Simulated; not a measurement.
# NiSb: magnetic order and moments, part 2 of 2

This session on NiSb sets out to relax the cell, then find which magnetic order is lowest.

DFT PBE, scalar-relativistic, plane waves, PAW for the base; runs at other levels say so in their headings and inputs. Steps at another level of theory say so in their titles or inputs.

## (4) Start: large parallel starting moments

input.yaml reads:

```yaml
crystal:
  lattice:
    - [0.0, 2.8553776483, 2.8553776483]
    - [2.8553776483, 0.0, 2.8553776483]
    - [2.8553776483, 2.8553776483, 0.0]
  atoms:
    - { symbol: Ni, position: [0.0, 0.0, 0.0], spin: 2.5 }
    - { symbol: Sb, position: [0.25, 0.25, 0.25] }
basis:
  ecutwfc: 420
kpoints:
  mp_grid: { grid: [14, 14, 14] }
hamiltonian:
  xc: pbe
scf:
  occupations: { method: gaussian, width: 0.1 }
  lower_state_search: "off"
output:
  forces: true
  stress: true
  eigenvalues: true
  populations: true
  write_density: true
  write_potential: true
  elf: true
  volumetric_format: npy
magnetization:
  spin_polarized: true
```

The run is started by

```sh
$ dft run input.yaml --threads 1 --pin off --max-ram 2560MiB --backend cpu --events-out ev --progress --plain --runs-dir out
```

The program printed, cut to the lines that bear on the results:

```text
Warning: RAYON_NUM_THREADS=1 ignored (pool sized by the plan → 1); use --threads N
[...]
Pseudopotentials: kind: paw
Pseudopotential: Ni, paw, valence charge 18, recommended cutoff 420 eV (normal), Ni.paw
Pseudopotential: Sb, paw, valence charge 15, recommended cutoff 420 eV (normal), Sb.paw
Functional definition: PBE
[...]
Crystal: 2 atoms, lattice volume = 46.561 Å³
Basis set: ecut = 420 eV, 941 PW (Γ), exchange–correlation on 54×54×54 points (8 copies of the dense FFT grid, shifted against one another)
Bands: 22, of which v1, the nominal top of the filled ones, is band 17 counted from 1 (16 counted from 0)
Symmetry: 24 space group operations
Space group: F-43m (ITA 216), of the structure as read, at distance tolerance 3.6e-5 Å
Magnetic group: BNS 216.74 (UNI 1576), of the structure as read, at distance tolerance 3.6e-5 Å
k-points: 104 of 2744 (time reversal used)
[...]
Starting moments: Σ|m| = 2.5 μB on 1 of 2 sites
[...]
WARN: the starting moments were not kept: the SCF closed with an absolute magnetisation of 6.1e-7 μB, where they sum to 2.5 μB in size (1 site). That is at most 0.1 of that sum. Measured as dr2_m measures the in/out step, that magnetisation stands 1.8e-13 eV from none, at or under the [...]
SCF converged after 18 iterations
Magnetization: 0.0000 μB (16.5000 up, 16.5000 down)
Absolute magnetization: 0.0000 μB (∫|ρ↑−ρ↓|, with the PAW one-centre terms)
Spin contamination: 0.0000 ħ² per cell (⟨S²⟩ above its minimum at these occupations)
Per-site moments (μB) at R_I (Å): [(-2.5238423962110444e-7, 1.0200422020907534), (1.1913746532907644e-7, 1.0200422020907534)]
Free energy (F): -12323.829829 eV
[...]
E sigma→0 (E₀):  -12323.825634 eV
Entropy (-TS):   -0.008391 eV (-4.196 meV/atom)
Fermi energy:    9.680092 eV
[...]
--- Forces (eV/Å), atoms counted from 1 ---
  atom   1  Ni    -0.00000000    -0.00000000    -0.00000000
  atom   2  Sb    -0.00000000    -0.00000000    -0.00000000
[...]
--- Stress (GPa, compression-positive) ---
        0.032253       0.000000       0.000000
        0.000000       0.032253      -0.000000
        0.000000      -0.000000       0.032253
  P = ⅓ Tr σ = 0.0323 GPa (0.323 kbar)
--- Band table (eV; the first three rows and the last of 208) ---
[... band rows left out ...]
[...]
--- Löwdin populations: 2 sites ---
  site symbol       q [e]    m [muB]
     0     Ni     17.6690    -0.0000
     1     Sb     15.1206     0.0000
  spilling = 0.006377 (of n_electrons = 33.000000)
```

Wall time 43 s (1 thread of Arm Neoverse V2, shared host); peak memory 0.46 GiB.

By site:

| atom | Löwdin electrons |
| --- | --- |
| Ni1 | 17.67 |
| Sb2 | 15.12 |

The Löwdin counts miss 0.21 of the 33 electrons, which the atomic orbitals do not span, so they are no charges.

Axes a, b and c in the maps are those of this run's conventional cell (a, b, c = 5.711, 5.711, 5.711 Å).

Density in a lattice plane of the grid's cell (edges 5.71 and 5.71 Å, at 0.000 of the third edge), which holds Ni.

Ten even steps from ' ' (0.03 e/Å³) to '@' (60.81 e/Å³):
```
==--..                                      ..--
                                                
                                                
                                                
                                                
                                                
                                                
                                                
                    ..--==--..                  
                    ..**@@**..                  
                    ..--==--..                  
                                                
                                                
                                                
                                                
                                                
                                                
                                                
==--..                                      ..--
@@**..                                      ..**
```
Columns run along the first of these edges and rows up along the second, over one cell in 24 and 20 even steps from the bottom left corner. Atoms in the plane (fractional): Ni at (0.00, 0.00), Ni at (0.50, 0.50).

ELF in the same plane.

Ten even steps from ' ' (0.02) to '@' (0.73):
```
##**==::::::--::::..          ..::::--::::::==**
==--::::::--==----....      ....----==--::::::--
::::::::==++++++==--::......::--==++++++==::::::
::::--==++****++++==--::::::--==++++****++==--::
----====++******++====------====++******++====--
::::--==++++****++==--::::::--==++****++++==--::
....::--==++++++==::::::::::::::==++++++==--::..
    ....----==--::::::--==--::::::--==----....  
      ..::::--::::::==**##**==::::::--::::..    
        ..::--::::--++%%@@%%++--::::--::..      
      ..::::--::::::==**##**==::::::--::::..    
    ....----==--::::::--==--::::::--==----....  
....::--==++++++==::::::::::::::==++++++==--::..
::::--==++++****++==--::::::--==++****++++==--::
----====++******++====------====++******++====--
::::--==++****++++==--::::::--==++++****++==--::
::::::::==++++++==--::......::--==++++++==::::::
==--::::::--==----....      ....----==--::::::--
##**==::::::--::::..          ..::::--::::::==**
@@%%++--::::--::..              ..::--::::--++%%
```
Columns run along the first of these edges and rows up along the second, over one cell in 24 and 20 even steps from the bottom left corner. Atoms in the plane (fractional): Ni at (0.00, 0.00), Ni at (0.50, 0.50).

Both are smooth fields of the valence electrons: close to the nuclei they are not physical.

The highest ELF values outside the cores: 0.51 between the atoms, 1.3 Å from Sb.

Result: -6161.9128 eV/atom at zero smearing, pressure 0.03 GPa and no gap on the mesh. The moments have vanished. The log warns that the starting moments were lost.

## (5) Start: antiferromagnetic, doubled cell, propagation vector (0, 0, 1/2)

input.yaml reads:

```yaml
crystal:
  lattice:
    - [0.0, 2.8553776483, 2.8553776483]
    - [2.8553776483, 0.0, 2.8553776483]
    - [5.7107552967, 5.7107552967, 0.0]
  atoms:
    - { symbol: Ni, position: [0.0, 1.0, 1.0], spin: 1.0 }
    - { symbol: Sb, position: [0.25, 0.25, 0.125] }
    - { symbol: Ni, position: [0.0, 1.0, 0.5], spin: -1.0 }
    - { symbol: Sb, position: [0.25, 0.25, 0.625] }
basis:
  ecutwfc: 420
kpoints:
  mp_grid: { grid: [14, 14, 7] }
hamiltonian:
  xc: pbe
scf:
  occupations: { method: gaussian, width: 0.1 }
  lower_state_search: "off"
output:
  forces: true
  stress: true
  eigenvalues: true
  populations: true
magnetization:
  spin_polarized: true
```

The run is started by

```sh
$ dft run input.yaml --threads 1 --pin off --max-ram 2560MiB --backend cpu --events-out ev --progress --plain --runs-dir out
```

The program printed, cut to the lines that bear on the results:

```text
Warning: RAYON_NUM_THREADS=1 ignored (pool sized by the plan → 1); use --threads N
[...]
[... 4 set-up lines as earlier in the session ...]
[...]
Crystal: 4 atoms, lattice volume = 93.122 Å³
Basis set: ecut = 420 eV, 1853 PW (Γ), exchange–correlation on 54×54×108 points (8 copies of the dense FFT grid, shifted against one another)
Bands: 41, of which v1, the nominal top of the filled ones, is band 33 counted from 1 (32 counted from 0)
Symmetry: 6 space group operations
Space group: R3m (ITA 160), of the structure as read, at distance tolerance 4.5e-5 Å
Magnetic group: BNS 160.68 (UNI 1298), of the structure as read, at distance tolerance 4.5e-5 Å
k-points: 144 of 1372 (time reversal used)
[...]
Starting moments: Σ|m| = 2 μB on 2 of 4 sites
Starting magnetic order: antiferromagnet; a translation exchanges its spin sublattices: spin-degenerate at every k-point
[...]
WARN: the starting moments were not kept: the SCF closed with an absolute magnetisation of 2.8e-6 μB, where they sum to 2 μB in size (2 sites). That is at most 0.1 of that sum. Measured as dr2_m measures the in/out step, that magnetisation stands 8.5e-13 eV from none, at or under the [...]
Per-site moments (μB) at R_I (Å): [(-5.685142463677422e-10, 1.020042202092738), (-3.6126263523467853e-8, 1.020042202092738), (5.685142463677717e-10, 1.020042202092738), (3.612626352346794e-8, 1.020042202092738)]
Free energy (F): -24647.659659 eV
[...]
E sigma→0 (E₀):  -24647.651268 eV
Entropy (-TS):   -0.016783 eV (-4.196 meV/atom)
Fermi energy:    9.680090 eV
[...]
--- Forces (eV/Å), atoms counted from 1 ---
  atom   1  Ni     0.00000005     0.00000005    -0.00000005
  atom   2  Sb    -0.00000053    -0.00000053     0.00000053
  atom   3  Ni     0.00000005     0.00000005    -0.00000005
  atom   4  Sb    -0.00000053    -0.00000053     0.00000053
[...]
--- Stress (GPa, compression-positive) ---
        0.032265       0.000000      -0.000000
        0.000000       0.032265      -0.000000
       -0.000000      -0.000000       0.032265
  P = ⅓ Tr σ = 0.0323 GPa (0.323 kbar)
--- Band table (eV; the first three rows and the last of 288) ---
[...]
--- Löwdin populations: 4 sites ---
  site symbol       q [e]    m [muB]
     0     Ni     17.6690    -0.0000
     1     Sb     15.1206     0.0000
     2     Ni     17.6690     0.0000
     3     Sb     15.1206    -0.0000
  spilling = 0.006377 (of n_electrons = 66.000000)
```

Wall time 1.7 min (1 thread of Arm Neoverse V2, shared host); peak memory 0.78 GiB.

Result: -6161.9128 eV/atom at zero smearing, pressure 0.03 GPa and no gap on the mesh. The moments have vanished. The log warns that the starting moments were lost.

## (6) The magnetic starts in order of energy

All runs keep the base geometry. A propagation vector, in units of the reciprocal vectors, doubles the cell. Energies are extrapolated to zero smearing. Site moments are spin moments in atom-centred spheres that scale with the neighbour distance.

| start | ends | energy above the lowest (meV/atom) | site moments (μB) | gap on the mesh (eV) | pressure (GPa) | CPU time |
| --- | --- | --- | --- | --- | --- | --- |
| no spin | non-magnetic (imposed) | 0.00 | none | metal | 0.0 | 37 s |
| large parallel starting moments | non-magnetic | 0.00 | none over 0.05 | metal | 0.0 | 43 s |
| antiferromagnetic, doubled cell, propagation vector (0, 0, 1/2) | non-magnetic | 0.00 | none over 0.05 | metal | 0.0 | 1.7 min |

## (7) Start: no spin polarisation, with r2SCAN

input.yaml reads:

```yaml
crystal:
  lattice:
    - [0.0, 2.8553776483, 2.8553776483]
    - [2.8553776483, 0.0, 2.8553776483]
    - [2.8553776483, 2.8553776483, 0.0]
  atoms:
    - { symbol: Ni, position: [0.0, 0.0, 0.0] }
    - { symbol: Sb, position: [0.25, 0.25, 0.25] }
basis:
  ecutwfc: 500
kpoints:
  mp_grid: { grid: [14, 14, 14] }
hamiltonian:
  xc: r2scan
scf:
  occupations: { method: gaussian, width: 0.1 }
  lower_state_search: "off"
output:
  forces: true
  stress: true
  eigenvalues: true
```

The run is started by

```sh
$ dft run input.yaml --threads 1 --pin off --max-ram 2560MiB --backend cpu --events-out ev --progress --plain --runs-dir out
```

The program printed, cut to the lines that bear on the results:

```text
Warning: RAYON_NUM_THREADS=1 ignored (pool sized by the plan → 1); use --threads N
[...]
[... 1 set-up line as earlier in the session ...]
Pseudopotential: Ni, paw, valence charge 18, recommended cutoff 500 eV (meta_gga), Ni.paw
Pseudopotential: Sb, paw, valence charge 15, recommended cutoff 500 eV (meta_gga), Sb.paw
Functional definition: r2SCAN
[...]
Crystal: 2 atoms, lattice volume = 46.561 Å³
Basis set: ecut = 500 eV, 1243 PW (Γ), exchange–correlation on 120×120×120 points (64 copies of the dense FFT grid, shifted against one another)
Bands: 21, of which v1, the nominal top of the filled ones, is band 17 counted from 1 (16 counted from 0)
[... 2 set-up lines as earlier in the session ...]
k-points: 104 of 2744 (time reversal used)
[...]
SCF iter   1: F=-12343.904945 eV  HF=-12343.918549 eV  |F-HF|=1.36e-2  |Δ(HF+E_count)|=         —  Δρ=1.62e-2  dr2=9.47e-2  dr2_τ=4.41e-2  ethr=1.77e-3  ⟨swp⟩=5.3  Hψ=10451  notcnv=0
[...]
SCF iter   7: F=-12343.974190 eV  HF=-12343.974190 eV  |F-HF|=5.02e-9  |Δ(HF+E_count)|=   4.40e-8  Δρ=1.08e-5  dr2=3.47e-8  dr2_τ=9.68e-10  ethr=3.03e-10  ⟨swp⟩=7.9  Hψ=11639  notcnv=0
[...]
SCF converged after 7 iterations
Free energy (F): -12343.974190 eV
[...]
E sigma→0 (E₀):  -12343.970156 eV
Entropy (-TS):   -0.008069 eV (-4.034 meV/atom)
Fermi energy:    9.535079 eV
[...]
--- Forces (eV/Å), atoms counted from 1 ---
  atom   1  Ni    -0.00000000    -0.00000000    -0.00000000
  atom   2  Sb    -0.00000000     0.00000000     0.00000000
[...]
--- Stress (GPa, compression-positive) ---
       -2.214675       0.000000       0.000000
       -0.000000      -2.214675      -0.000000
        0.000000      -0.000000      -2.214675
  P = ⅓ Tr σ = -2.2147 GPa (-22.147 kbar)
--- Band table (eV; the first three rows and the last of 104) ---
[... band rows left out ...]
[...]
```

Wall time 20 s (1 thread of Arm Neoverse V2, shared host); peak memory 0.53 GiB.

Read-out: -6171.9851 eV/atom at zero smearing, pressure -2.21 GPa and no gap on the mesh.

## (8) Start: large parallel starting moments, with r2SCAN

input.yaml, as its differences from that of step 7:

```diff
@@ -6,3 +6,3 @@
   atoms:
-    - { symbol: Ni, position: [0.0, 0.0, 0.0] }
+    - { symbol: Ni, position: [0.0, 0.0, 0.0], spin: 2.5 }
     - { symbol: Sb, position: [0.25, 0.25, 0.25] }
@@ -21 +21,4 @@
   eigenvalues: true
+  populations: true
+magnetization:
+  spin_polarized: true
```

The run is started by

```sh
$ dft run input.yaml --threads 1 --pin off --max-ram 2560MiB --backend cpu --events-out ev --progress --plain --runs-dir out
```

The program printed, cut to the lines that bear on the results:

```text
Warning: RAYON_NUM_THREADS=1 ignored (pool sized by the plan → 1); use --threads N
[...]
[... 4 set-up lines as earlier in the session ...]
[...]
Crystal: 2 atoms, lattice volume = 46.561 Å³
Basis set: ecut = 500 eV, 1243 PW (Γ), exchange–correlation on 120×120×120 points (64 copies of the dense FFT grid, shifted against one another)
Bands: 22, of which v1, the nominal top of the filled ones, is band 17 counted from 1 (16 counted from 0)
[... 2 set-up lines as earlier in the session ...]
Magnetic group: BNS 216.74 (UNI 1576), of the structure as read, at distance tolerance 3.6e-5 Å
k-points: 104 of 2744 (time reversal used)
[...]
Starting moments: Σ|m| = 2.5 μB on 1 of 2 sites
[...]
WARN: the starting moments were not kept: the SCF closed with an absolute magnetisation of 1.4e-5 μB, where they sum to 2.5 μB in size (1 site). That is at most 0.1 of that sum. Measured as dr2_m measures the in/out step, that magnetisation stands 2.5e-10 eV from none, at or under the [...]
SCF converged after 26 iterations
Magnetization: 0.0000 μB (16.5000 up, 16.5000 down)
Absolute magnetization: 0.0000 μB (∫|ρ↑−ρ↓|, with the PAW one-centre terms)
Spin contamination: 0.0000 ħ² per cell (⟨S²⟩ above its minimum at these occupations)
Per-site moments (μB) at R_I (Å): [(9.757421546967345e-6, 1.0200422020907534), (-1.757771575780219e-6, 1.0200422020907534)]
Free energy (F): -12343.974190 eV
[...]
E sigma→0 (E₀):  -12343.970156 eV
Entropy (-TS):   -0.008069 eV (-4.034 meV/atom)
Fermi energy:    9.535125 eV
[...]
--- Forces (eV/Å), atoms counted from 1 ---
  atom   1  Ni    -0.00000000    -0.00000000    -0.00000000
  atom   2  Sb    -0.00000000    -0.00000000     0.00000000
[...]
--- Stress (GPa, compression-positive) ---
       -2.214694      -0.000000       0.000000
        0.000000      -2.214694      -0.000000
        0.000000      -0.000000      -2.214694
  P = ⅓ Tr σ = -2.2147 GPa (-22.147 kbar)
--- Band table (eV; the first three rows and the last of 208) ---
[... band rows left out ...]
[...]
--- Löwdin populations: 2 sites ---
  site symbol       q [e]    m [muB]
     0     Ni     17.6561     0.0000
     1     Sb     15.1390    -0.0000
  spilling = 0.006209 (of n_electrons = 33.000000)
```

Wall time 2 min (1 thread of Arm Neoverse V2, shared host); peak memory 0.64 GiB.

Result: -6171.9851 eV/atom at zero smearing, pressure -2.21 GPa and no gap on the mesh. The moments have vanished. The log warns that the starting moments were lost; that the state wasn't tested for a lower one.

## (9) The magnetic starts in order of energy with r2SCAN

All runs keep the base geometry. Energies are extrapolated to zero smearing. Site moments are spin moments in atom-centred spheres that scale with the neighbour distance.

| start | ends | energy above the lowest (meV/atom) | site moments (μB) | gap on the mesh (eV) | pressure (GPa) | CPU time |
| --- | --- | --- | --- | --- | --- | --- |
| no spin | non-magnetic (imposed) | 0.00 | none | metal | -2.2 | 20 s |
| large parallel starting moments | non-magnetic | 0.00 | none over 0.05 | metal | -2.2 | 2.1 min |

## (10) Outcome

What follows sums up all 2 parts. Changes of volume or cell count from the first structure of part 1.

| quantity | value |
| --- | --- |
| relaxed cell (conventional) | a = 5.711 Å, b = 5.711 Å, c = 5.711 Å, α = 90.00°, β = 90.00°, γ = 90.00° |
| space group (0.01 Å) | F-43m (No. 216) |
| volume | 23.28 Å³/atom |
| formation energy (elements from runs with the same settings, not shown) | +0.19 eV/atom |
| magnetic state | non-magnetic from all starts in the table |
| magnetic state with r2SCAN | non-magnetic from all starts in the table |

What this shows: Relaxation raised the volume by 5.8 %. All starts in the table end without moments: as far as tried, the cell is non-magnetic at this level. No start in the table with r2SCAN keeps a moment. The runs treat Sb without spin-orbit coupling. A spin-polarised run here lost its starting moments, which speaks against magnetism, though one start doesn't rule it out.
